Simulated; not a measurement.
# HfBBr4: what a guessed cell relaxes into, part 2 of 2

The task: take a trial cell of HfBBr4 to zero force and stress.

DFT PBE, scalar-relativistic, plane waves, PAW. The steps go on from the part before.

### Step 4. Full relaxation

The end of the coarse run is made exact in the group found at a tolerance of 0.06 Å and reduced to its primitive cell.

Input file input.yaml:

```yaml
crystal:
  lattice:
    - [4.7051061486, 0.0, 0.0]
    - [0.0, 4.7051061486, 0.0]
    - [0.0, 0.0, 6.8469174299]
  atoms:
    - { symbol: Hf, position: [0.0, 0.0, 0.0] }
    - { symbol: B, position: [0.5, 0.5, 0.5] }
    - { symbol: Br, position: [0.5, 0.0, 0.2362897737] }
    - { symbol: Br, position: [0.0, 0.5, 0.7637102263] }
    - { symbol: Br, position: [0.5, 0.0, 0.7637102263] }
    - { symbol: Br, position: [0.0, 0.5, 0.2362897737] }
basis:
  ecutwfc: 420
kpoints:
  mp_grid: { grid: [8, 8, 6] }
hamiltonian:
  xc: pbe
scf:
  occupations: { method: gaussian, width: 0.1 }
output:
  forces: true
  stress: true
  eigenvalues: true
  write_density: true
  write_potential: true
  elf: true
  volumetric_format: npy
relax:
  adjacent_minimum: "off"
  f_tol: 0.01
  max_steps: 80
  cell: { stress_tol: 0.05 }
```

Started as:

```
> dft run input.yaml --threads 1 --pin off --max-ram 2048MiB --backend cpu --events-out ev --progress --plain --runs-dir out
```

Log:

```text
Warning: RAYON_NUM_THREADS=1 ignored (pool sized by the plan → 1); use --threads N
Engine: dft, aarch64-unknown-linux-gnu
Pseudopotentials: kind: paw
Pseudopotential: Hf, paw, valence charge 26, recommended cutoff 420 eV (normal), Hf.paw
Pseudopotential: B, paw, valence charge 3, recommended cutoff 420 eV (normal), B.paw
Pseudopotential: Br, paw, valence charge 7, recommended cutoff 420 eV (normal), Br.paw
Functional definition: PBE
  parameter kappa = 0.804
  parameter beta = 0.06672455060314922
  exchange = pbe_x(kappa = kappa, mu = beta*pi^2/3)
  correlation = pbe_c(beta = beta)
Crystal: 6 atoms, lattice volume = 151.577 Å³
Basis set: ecut = 420 eV, 2943 PW (Γ), exchange–correlation on 64×64×96 points (8 copies of the dense FFT grid, shifted against one another)
Bands: 35, of which v1, the nominal top of the filled ones, is band 29 counted from 1 (28 counted from 0)
Symmetry: 16 space group operations
Space group: P4/mmm (ITA 123), of the structure as read, at distance tolerance 5.3e-5 Å
k-points: 60 of 384
Non-local potential: Hf, projectors of the file, l = 0: 3, l = 1: 2, l = 2: 2, l = 3: 3
Non-local potential: B, projectors of the file, l = 0: 2, l = 1: 2, l = 2: 1
Non-local potential: Br, projectors of the file, l = 0: 2, l = 1: 2, l = 2: 2
PAW form: soft (Blöchl's): semilocal exchange-correlation on the pseudo side does not see the compensation charge
PAW one-centre angular grid: Hf, 590 points (default); XC on 64 Gauss nodes
PAW one-centre angular grid: B, 110 points (default); XC on 64 Gauss nodes
PAW one-centre angular grid: Br, 110 points (default); XC on 64 Gauss nodes
Initial density: superposition of atomic densities (neutral atoms: chi_scale 0, normalization atom), corrected by the library's trained network
Initial wavefunctions: pseudopotential atomic-orbital guess
Functional: x = pbe(κ = 0.804, μ = 0.2195149727645171), c = pbe(β = 0.06672455060314922)
SCF iter   1: F=—  HF=-27009.950325 eV  |F-HF|=—  |Δ(HF+E_count)|=         —  Δρ=9.46e-3  dr2=3.28e-1  ethr=1.77e-3  ⟨swp⟩=6.5  Hψ=8627  notcnv=0
preconditioner: auto → LDOS  [metal: Δε(μ)=0.010 eV  Ē_g=10.470 eV  σ=0.100 eV  W_gap=0.06  n_scr=36 (ndim 8)  ℏωp=21.1 eV  f_vac=0.062  D(μ)=7.15/eV (n_scr^D=58)  β→1.0]
SCF iter   2: F=—  HF=-27009.914696 eV  |F-HF|=—  |Δ(HF+E_count)|=   3.56e-2  Δρ=5.85e-3  dr2=1.00e-1  ethr=5.76e-4  ⟨swp⟩=1.9  Hψ=2759  notcnv=0  defer=37
SCF iter   3: F=—  HF=-27009.913054 eV  |F-HF|=—  |Δ(HF+E_count)|=   1.64e-3  Δρ=4.25e-3  dr2=6.26e-2  ethr=1.76e-4  ⟨swp⟩=2.4  Hψ=3209  notcnv=0  defer=37
SCF iter   4: F=—  HF=-27009.905549 eV  |F-HF|=—  |Δ(HF+E_count)|=   7.50e-3  Δρ=1.04e-3  dr2=2.23e-3  ethr=1.10e-4  ⟨swp⟩=2.1  Hψ=2718  notcnv=0  defer=37
SCF iter   5: F=—  HF=-27009.906172 eV  |F-HF|=—  |Δ(HF+E_count)|=   6.23e-4  Δρ=7.12e-4  dr2=6.71e-4  ethr=3.92e-6  ⟨swp⟩=2.0  Hψ=3861  notcnv=0  defer=36
SCF iter   6: F=—  HF=-27009.905725 eV  |F-HF|=—  |Δ(HF+E_count)|=   4.47e-4  Δρ=3.14e-4  dr2=2.23e-4  ethr=1.18e-6  ⟨swp⟩=2.0  Hψ=3769  notcnv=0  defer=36
SCF iter   7: F=—  HF=-27009.905735 eV  |F-HF|=—  |Δ(HF+E_count)|=   1.02e-5  Δρ=1.15e-4  dr2=3.35e-5  ethr=3.90e-7  ⟨swp⟩=2.0  Hψ=3583  notcnv=0  defer=36
SCF iter   8: F=—  HF=-27009.905769 eV  |F-HF|=—  |Δ(HF+E_count)|=   3.40e-5  Δρ=4.39e-5  dr2=6.82e-6  ethr=5.87e-8  ⟨swp⟩=2.3  Hψ=3191  notcnv=0  defer=57
SCF iter   9: F=—  HF=-27009.905769 eV  |F-HF|=—  |Δ(HF+E_count)|=   3.60e-7  Δρ=1.74e-5  dr2=9.64e-7  ethr=1.20e-8  ⟨swp⟩=2.0  Hψ=2867  notcnv=0  defer=57
SCF iter  10: F=-27009.905769 eV  HF=-27009.905769 eV  |F-HF|=8.52e-9  |Δ(HF+E_count)|=   2.66e-8  Δρ=4.63e-6  dr2=5.62e-8  ethr=1.75e-10  ⟨swp⟩=13.0  Hψ=17790  notcnv=0
SCF 1 converged in 10 iterations: F = -27009.905769 eV  dr2 = 5.62e-8
relax step   1: F+E_penalty+E_count = -27009.90576869 eV  Δ(F+E_penalty+E_count) = +0.000e0 eV  max|allowed force component| = 2.717e-2 eV/Å  Δτ_max = 0.0000 Å  P = -0.008 GPa  Ω = 151.577 Å³  (10 SCF iters, dr2 threshold 1.00e-7 eV, accepted)
Crystal: 6 atoms, lattice volume = 151.180 Å³
Basis set: ecut = 420 eV, 2919 PW (Γ), exchange–correlation on 64×64×96 points (8 copies of the dense FFT grid, shifted against one another)
Initial density: handed on by an earlier stage of this run
Initial wavefunctions: those handed on with the density
iter 1 solved again at ethr=3.07e-6 eV; its pass at ethr=3.10e-3 eV (dr2=1.75e-3 eV) is discarded
SCF iter   1: F=—  HF=-27009.905312 eV  |F-HF|=—  |Δ(HF+E_count)|=         —  Δρ=5.52e-4  dr2=1.67e-3  ethr=3.07e-6  ⟨swp⟩=2.3  Hψ=10136  notcnv=0
preconditioner: auto → LDOS  [metal: Δε(μ)=0.010 eV  Ē_g=10.449 eV  σ=0.100 eV  W_gap=0.05  n_scr=36 (ndim 8)  ℏωp=21.1 eV  f_vac=0.064  D(μ)=6.84/eV (n_scr^D=58)  β→1.0]
SCF iter   2: F=—  HF=-27009.905113 eV  |F-HF|=—  |Δ(HF+E_count)|=   1.99e-4  Δρ=4.44e-4  dr2=5.40e-4  ethr=2.92e-6  ⟨swp⟩=2.0  Hψ=3116  notcnv=0
SCF iter   3: F=—  HF=-27009.904999 eV  |F-HF|=—  |Δ(HF+E_count)|=   1.14e-4  Δρ=1.14e-4  dr2=5.75e-5  ethr=9.47e-7  ⟨swp⟩=2.0  Hψ=3477  notcnv=0
SCF iter   4: F=—  HF=-27009.905039 eV  |F-HF|=—  |Δ(HF+E_count)|=   3.96e-5  Δρ=5.89e-5  dr2=1.52e-5  ethr=1.01e-7  ⟨swp⟩=2.5  Hψ=3045  notcnv=0
SCF iter   5: F=—  HF=-27009.905036 eV  |F-HF|=—  |Δ(HF+E_count)|=   2.22e-6  Δρ=3.09e-5  dr2=2.93e-6  ethr=2.67e-8  ⟨swp⟩=2.0  Hψ=3093  notcnv=0
SCF iter   6: F=—  HF=-27009.905036 eV  |F-HF|=—  |Δ(HF+E_count)|=   4.18e-9  Δρ=1.91e-5  dr2=1.54e-6  ethr=5.15e-9  ⟨swp⟩=2.0  Hψ=2664  notcnv=0
SCF iter   7: F=—  HF=-27009.905036 eV  |F-HF|=—  |Δ(HF+E_count)|=   2.55e-7  Δρ=7.20e-6  dr2=1.51e-7  ethr=2.70e-9  ⟨swp⟩=2.0  Hψ=3283  notcnv=0
SCF iter   8: F=-27009.905036 eV  HF=-27009.905036 eV  |F-HF|=1.89e-10  |Δ(HF+E_count)|=   4.40e-8  Δρ=2.14e-6  dr2=1.01e-8  ethr=8.10e-11  ⟨swp⟩=9.1  Hψ=14867  notcnv=0
SCF 2 converged in 8 iterations: F = -27009.905036 eV  dr2 = 1.01e-8
relax step   2: F+E_penalty+E_count = -27009.90503609 eV  Δ(F+E_penalty+E_count) = +7.326e-4 eV  max|allowed force component| = 6.070e-2 eV/Å  Δτ_max = 0.0103 Å  P = -0.052 GPa  Ω = 151.180 Å³  energy of the carried Pulay correction = +5.014e-5 eV  (8 SCF iters, dr2 threshold 4.61e-8 eV, rejected (line search))
Crystal: 6 atoms, lattice volume = 151.404 Å³
iter 1 solved again at ethr=1.17e-6 eV; its pass at ethr=3.10e-3 eV (dr2=6.69e-4 eV) is discarded
SCF iter   1: F=—  HF=-27009.906130 eV  |F-HF|=—  |Δ(HF+E_count)|=         —  Δρ=3.54e-4  dr2=6.34e-4  ethr=1.17e-6  ⟨swp⟩=2.8  Hψ=10347  notcnv=0
preconditioner: auto → LDOS  [metal: Δε(μ)=0.016 eV  Ē_g=10.444 eV  σ=0.100 eV  W_gap=0.09  n_scr=36 (ndim 8)  ℏωp=21.1 eV  f_vac=0.064  D(μ)=6.84/eV (n_scr^D=58)  β→1.0]
SCF iter   2: F=—  HF=-27009.906056 eV  |F-HF|=—  |Δ(HF+E_count)|=   7.31e-5  Δρ=2.77e-4  dr2=2.23e-4  ethr=1.11e-6  ⟨swp⟩=2.0  Hψ=3237  notcnv=0
SCF iter   3: F=—  HF=-27009.906010 eV  |F-HF|=—  |Δ(HF+E_count)|=   4.66e-5  Δρ=6.30e-5  dr2=1.66e-5  ethr=3.91e-7  ⟨swp⟩=2.0  Hψ=3299  notcnv=0
SCF iter   4: F=—  HF=-27009.906047 eV  |F-HF|=—  |Δ(HF+E_count)|=   3.70e-5  Δρ=3.00e-5  dr2=3.84e-6  ethr=2.92e-8  ⟨swp⟩=2.7  Hψ=3478  notcnv=0
SCF iter   5: F=—  HF=-27009.906047 eV  |F-HF|=—  |Δ(HF+E_count)|=   4.29e-7  Δρ=1.59e-5  dr2=7.71e-7  ethr=6.75e-9  ⟨swp⟩=2.0  Hψ=3130  notcnv=0
SCF iter   6: F=—  HF=-27009.906047 eV  |F-HF|=—  |Δ(HF+E_count)|=   3.15e-8  Δρ=1.06e-5  dr2=4.79e-7  ethr=1.35e-9  ⟨swp⟩=2.0  Hψ=3153  notcnv=0
SCF iter   7: F=—  HF=-27009.906047 eV  |F-HF|=—  |Δ(HF+E_count)|=   7.99e-8  Δρ=4.72e-6  dr2=7.09e-8  ethr=8.40e-10  ⟨swp⟩=2.0  Hψ=3263  notcnv=0
SCF iter   8: F=—  HF=-27009.906047 eV  |F-HF|=—  |Δ(HF+E_count)|=   1.03e-8  Δρ=1.36e-6  dr2=4.56e-9  ethr=1.24e-10  ⟨swp⟩=2.2  Hψ=2853  notcnv=0
SCF iter   9: F=—  HF=-27009.906047 eV  |F-HF|=—  |Δ(HF+E_count)|=   2.34e-9  Δρ=2.81e-7  dr2=2.41e-10  ethr=8.00e-12  ⟨swp⟩=2.0  Hψ=2971  notcnv=0
SCF iter  10: F=-27009.906047 eV  HF=-27009.906047 eV  |F-HF|=1.46e-11  |Δ(HF+E_count)|=  6.55e-11  Δρ=8.18e-8  dr2=2.16e-11  ethr=1.00e-12  ⟨swp⟩=7.0  Hψ=11454  notcnv=0
SCF 3 converged in 10 iterations: F = -27009.906047 eV  dr2 = 2.16e-11
relax step   3: F+E_penalty+E_count = -27009.90604725 eV  Δ(F+E_penalty+E_count) = -2.786e-4 eV  max|allowed force component| = 7.632e-4 eV/Å  Δτ_max = 0.0033 Å  P = -0.007 GPa  Ω = 151.404 Å³  energy of the carried Pulay correction = +2.182e-5 eV  (10 SCF iters, accepted)
Initial wavefunctions: pseudopotential atomic-orbital guess (no wavefunctions were taken with the density)
iter 1 solved again at ethr=1.45e-7 eV; its pass at ethr=3.10e-3 eV (dr2=8.25e-5 eV) is discarded
SCF iter   1: F=—  HF=-27009.905988 eV  |F-HF|=—  |Δ(HF+E_count)|=         —  Δρ=1.68e-6  dr2=1.48e-9  ethr=1.45e-7  ⟨swp⟩=4.1  Hψ=16476  notcnv=0
eigensolver tolerance schedule: the retry pair's looser diagonalisation over-reported the residual by 55899.67 of it (diagonalisation noise at an unbounded share of the residual, at the tolerance the schedule requests for it); recorded, not acted on — ethr = c·dr2/N_el stays at c = 1.0e-1
preconditioner: auto → LDOS  [metal: Δε(μ)=0.019 eV  Ē_g=10.443 eV  σ=0.100 eV  W_gap=0.11  n_scr=36 (ndim 8)  ℏωp=21.1 eV  f_vac=0.064  D(μ)=6.85/eV (n_scr^D=58)  β→1.0]
SCF iter   2: F=—  HF=-27009.906026 eV  |F-HF|=—  |Δ(HF+E_count)|=   3.85e-5  Δρ=1.83e-6  dr2=2.99e-9  ethr=2.59e-12  ⟨swp⟩=4.3  Hψ=7028  notcnv=0
SCF iter   3: F=—  HF=-27009.906026 eV  |F-HF|=—  |Δ(HF+E_count)|=   1.74e-9  Δρ=7.74e-7  dr2=3.92e-10  ethr=2.59e-12  ⟨swp⟩=2.0  Hψ=3858  notcnv=0
SCF iter   4: F=—  HF=-27009.906026 eV  |F-HF|=—  |Δ(HF+E_count)|=  1.60e-10  Δρ=4.29e-7  dr2=1.06e-10  ethr=1.00e-12  ⟨swp⟩=2.0  Hψ=2621  notcnv=0
SCF iter   5: F=-27009.906026 eV  HF=-27009.906026 eV  |F-HF|=3.64e-12  |Δ(HF+E_count)|=  1.13e-10  Δρ=4.05e-8  dr2=3.79e-12  ethr=1.00e-12  ⟨swp⟩=8.3  Hψ=12031  notcnv=0
SCF 4 converged in 5 iterations: F = -27009.906026 eV  dr2 = 3.79e-12
relax step   4: F+E_penalty+E_count = -27009.90602636 eV  Δ(F+E_penalty+E_count) = +2.088e-5 eV  max|allowed force component| = 7.626e-4 eV/Å  Δτ_max = 0.0000 Å  P = -0.007 GPa  Ω = 151.404 Å³  stress off target by 7.47e-3 GPa  SCF on the basis re-selected at this cell (its energy is not comparable with the rows above)  (5 SCF iters)
basis re-selected at this cell: Δ(F+E_penalty+E_count) = +2.088e-5 eV, ΔP = +0.000 GPa vs the last step (what re-selecting the basis moved, of the pressure what is left beyond the Pulay correction that the steps carried, after the strain that the cell walked since its last selection, with what the two solves' SCF thresholds leave and, on support functions, any second-order correction that the steps lacked; it is no measure of the basis error at this ecutwfc). This SCF's stress stands 7.47e-3 GPa from its target on what of the cell is left free (relax.cell.stress_tol is 5.00e-2 GPa) and its largest allowed force component is 7.63e-4 eV/Å (relax.f_tol is 1.00e-2 eV/Å): within both
SCF converged after 5 iterations
Free energy (F): -27009.906026 eV
Harris-Foulkes:  -27009.906026 eV  (|F-HF|=3.64e-12)
Internal energy: -27009.871774 eV  (E = F + TS)
E sigma→0 (E₀):  -27009.888900 eV
Entropy (-TS):   -0.034252 eV (-5.709 meV/atom)
Fermi energy:    7.861033 eV
--- Per-component energies (eV) ---
  E_band       = -327.572472
  E_kinetic    = 981.440843
  E_local      = -9345.282376  (includes V_loc(G=0)·N_el)
  E_nonlocal   = -945.674103
  E_hartree    = 4154.118181
  E_xc         = -1381.477230
  E_vxc        = -707.617184  (∫ρ·V_xc dr)
  E_paw        = -15989.653965  (= ΣΔE_a)
  E_vpaw       = 1381.324047  (= ΣTr[D̂ρ^β])
  E_aug_tail   = -0.000001  (compensation charges beyond the density's cutoff)
  E_ewald      = -4483.343123
  E_smearing   = -0.034252  (= −TS)
  E_closure    = 0.000000  (closes the sum)
  Σ components = -27009.906026   (vs F -27009.906026, Δ=0.00e0)
--- Forces (eV/Å), atoms counted from 1 ---
  atom   1  Hf    -0.00000000    -0.00000000     0.00000000
  atom   2  B      0.00000000     0.00000000     0.00000000
  atom   3  Br     0.00000000     0.00000000    -0.00076263
  atom   4  Br     0.00000000     0.00000000     0.00076263
  atom   5  Br     0.00000000     0.00000000     0.00076263
  atom   6  Br     0.00000000     0.00000000    -0.00076263
  max |Σ_I F_I| component: 1.39e-16 eV/Å
--- Stress (GPa, compression-positive) ---
       -0.007473       0.000000       0.000000
        0.000000      -0.007473       0.000000
        0.000000       0.000000      -0.006766
  P = ⅓ Tr σ = -0.0072 GPa (-0.072 kbar)
--- Band table (eV; the first three rows and the last of 60) ---
  k-point 0: bands = ["-56.4404", "-25.0389", "-25.0389", "-24.9881", "-9.3022", "-8.6038", "-8.0947", "-7.5821", "-6.4196", "-6.4196", "-6.4140", "-6.4006", "-6.4006", "-6.3870", "-6.3770", "0.1040", "1.9756", "1.9756", "1.9942", "1.9942", "2.3407", "3.6257", "4.5540", "4.8706", "4.8706", "5.2204", "5.2204", "5.7270", "7.4523", "7.8310", "8.4295", "8.5629", "8.5629", "10.1734", "10.2098"]
  k-point 1: bands = ["-56.4404", "-25.0389", "-25.0389", "-24.9881", "-9.2731", "-8.6429", "-8.0737", "-7.6075", "-6.4196", "-6.4196", "-6.4140", "-6.4006", "-6.4006", "-6.3873", "-6.3786", "0.2665", "1.8644", "1.8644", "2.1198", "2.1198", "2.4655", "3.1663", "4.8120", "4.8500", "4.8500", "5.1989", "5.1989", "5.4700", "7.4205", "7.8329", "8.3730", "8.6204", "8.6204", "10.3421", "10.4138"]
  k-point 2: bands = ["-56.4404", "-25.0389", "-25.0389", "-24.9881", "-9.2012", "-8.7345", "-8.0228", "-7.6668", "-6.4196", "-6.4196", "-6.4140", "-6.4006", "-6.4006", "-6.3879", "-6.3816", "0.7209", "1.7836", "1.7836", "2.2308", "2.2308", "2.3553", "2.7783", "4.7963", "4.7963", "4.9243", "5.1039", "5.1708", "5.1708", "7.3151", "7.8367", "8.3505", "8.7249", "8.7249", "10.5694", "10.7307"]
  k-point 59: bands = ["-56.4403", "-25.0485", "-25.0485", "-24.9842", "-8.4176", "-8.4176", "-8.2806", "-8.2806", "-6.4272", "-6.4161", "-6.4161", "-6.4152", "-6.3966", "-6.3966", "-6.3929", "0.3146", "0.4241", "1.3166", "1.5532", "3.1033", "3.1033", "3.3107", "3.3107", "4.1576", "4.8781", "5.4573", "5.9270", "6.0632", "7.5654", "7.8940", "8.6325", "8.6325", "9.9268", "9.9268", "10.1677"]
--- Relaxed structure (3 steps of the walk, 2 accepted, 1 SCFs on fresh bases) ---
  F+E_penalty+E_count = -27009.90602636 eV   max|allowed force component| = 7.626e-4 eV/Å   (the final SCF, on the basis selected at the relaxed cell)
  cell:  # Å, volume = 151.4043 Å³
    - [4.701523664638954, 0.0, 0.0]
    - [0.0, 4.701523664638954, 0.0]
    - [0.0, 0.0, 6.849531107992639]
  atoms:
    - { symbol: Hf, position: [5.329786837009795e-38, -8.327791932827804e-39, 1.0556596537403054e-20] }
    - { symbol: B, position: [0.5, 0.5, 0.5] }
    - { symbol: Br, position: [0.5, 1.665558386565562e-39, 0.23676979492936243] }
    - { symbol: Br, position: [5.329786837009795e-38, 0.5, 0.7632302050706374] }
    - { symbol: Br, position: [0.5, 1.165890870595893e-38, 0.7632302050706374] }
    - { symbol: Br, position: [5.329786837009795e-38, 0.5, 0.23676979492936243] }
```

It took 95 s on 1 thread of Arm Neoverse V1, shared host; peak memory 0.55 GiB.

Relaxation path:

| step | E - E(step 1) (eV/cell) | largest force component (eV/Å) | pressure (GPa) | volume (Å³) |
| --- | --- | --- | --- | --- |
| 1 | 0.0000 | 0.0272 | -0.01 | 151.58 |
| 2 | 0.0007 | 0.0607 | -0.05 | 151.18 |
| 3 | -0.0003 | 0.0008 | -0.01 | 151.40 |
| 4 | -0.0003 | 0.0008 | -0.01 | 151.40 |

Step 1 is the start. Step 4 repeats the geometry before it on a plane-wave basis chosen anew for that cell, so its energy need not be comparable with the rows above. Step 2 was tried and not accepted.

|  | before | after | change |
| --- | --- | --- | --- |
| a (Å) | 4.705 | 4.702 | -0.1 % |
| b (Å) | 4.705 | 4.702 | -0.1 % |
| c (Å) | 6.847 | 6.850 | 0.0 % |
| volume (Å³/atom) | 25.26 | 25.23 | -0.1 % |
| shortest distance (Å) | 2.855 | 2.856 | 0.0 % |
| space group (0.01 Å) | P4/mmm | P4/mmm | same |

The run keeps the 16 symmetry operations of the start, so it could not have lowered the symmetry.

Density in a lattice plane of the grid's cell (edges 4.70 and 6.85 Å, at 0.000 of the third edge), which holds Hf and Br.

Values in e/Å³, 12 rows by 8 columns:
```
 8.94  2.12  0.25  0.37  0.51  0.37  0.25  2.12
 0.35  0.20  0.35  1.11  0.94  1.11  0.35  0.20
 0.06  0.08  0.34  1.14  0.15  1.14  0.34  0.08
 0.02  0.03  0.16  0.78  1.12  0.78  0.16  0.03
 0.01  0.01  0.04  0.16  0.28  0.16  0.04  0.01
 0.00  0.01  0.02  0.05  0.07  0.05  0.02  0.01
 0.01  0.01  0.04  0.16  0.28  0.16  0.04  0.01
 0.02  0.03  0.16  0.78  1.12  0.78  0.16  0.03
 0.06  0.08  0.34  1.14  0.15  1.14  0.34  0.08
 0.35  0.20  0.35  1.11  0.94  1.11  0.35  0.20
 8.94  2.12  0.25  0.37  0.51  0.37  0.25  2.12
35.41  8.02  0.26  0.14  0.14  0.14  0.26  8.02
```
Columns run along the first of these edges and rows up along the second, over one cell in 8 and 12 even steps from the bottom left corner. Atoms in the plane (fractional): Hf at (0.00, 0.00), Br at (0.50, 0.24), Br at (0.50, 0.76).

ELF in the same plane.

Values, 12 rows by 8 columns:
```
0.82 0.54 0.17 0.71 0.75 0.71 0.17 0.54
0.22 0.12 0.69 0.86 0.28 0.86 0.69 0.12
0.11 0.15 0.74 0.62 0.02 0.62 0.74 0.15
0.03 0.07 0.59 0.86 0.75 0.86 0.59 0.07
0.01 0.02 0.20 0.58 0.71 0.58 0.20 0.02
0.00 0.00 0.02 0.04 0.06 0.04 0.02 0.00
0.01 0.02 0.20 0.58 0.71 0.58 0.20 0.02
0.03 0.07 0.59 0.86 0.75 0.86 0.59 0.07
0.11 0.15 0.74 0.62 0.02 0.62 0.74 0.15
0.22 0.12 0.69 0.86 0.28 0.86 0.69 0.12
0.82 0.54 0.17 0.71 0.75 0.71 0.17 0.54
0.75 0.81 0.10 0.13 0.10 0.13 0.10 0.81
```
Columns run along the first of these edges and rows up along the second, over one cell in 8 and 12 even steps from the bottom left corner. Atoms in the plane (fractional): Hf at (0.00, 0.00), Br at (0.50, 0.24), Br at (0.50, 0.76).

Both are smooth fields of the valence electrons: close to the nuclei they are not physical.

Maxima of ELF outside the ion cores: 0.91 in the shell around B, 0.7 Å from B; 0.90 in the shell around Br, 0.9 Å from Br; 0.89 beside Br, off the lines to its neighbours, 0.9 Å from Br.

### Step 5. Summary of results

The summary covers parts 1 to 2. Changes of volume or cell count from the first structure of part 1.

| quantity | value |
| --- | --- |
| symmetry at the end (tolerance 0.05 Å) | space group P4/mmm (No. 123) |
| conventional cell | a = 4.702 Å, b = 4.702 Å, c = 6.850 Å, α = 90.00°, β = 90.00°, γ = 90.00° |
| volume | 25.23 Å³/atom |
| energy over the elements | +0.02 eV/atom |
| gap on the mesh | none (metal) |

What this shows: The space group P4/mmm (No. 123) is kept, and the volume per atom grows by 12.3 % from the first guess. The formation energy of this structure is too near zero to say whether it is bound against the elements. No finished test with a distortion of lower symmetry is shown, so the end may be a saddle point. Spin-orbit coupling is left out for Hf. The final runs have no spin polarisation, so no magnetic state was tried and one may lie lower.
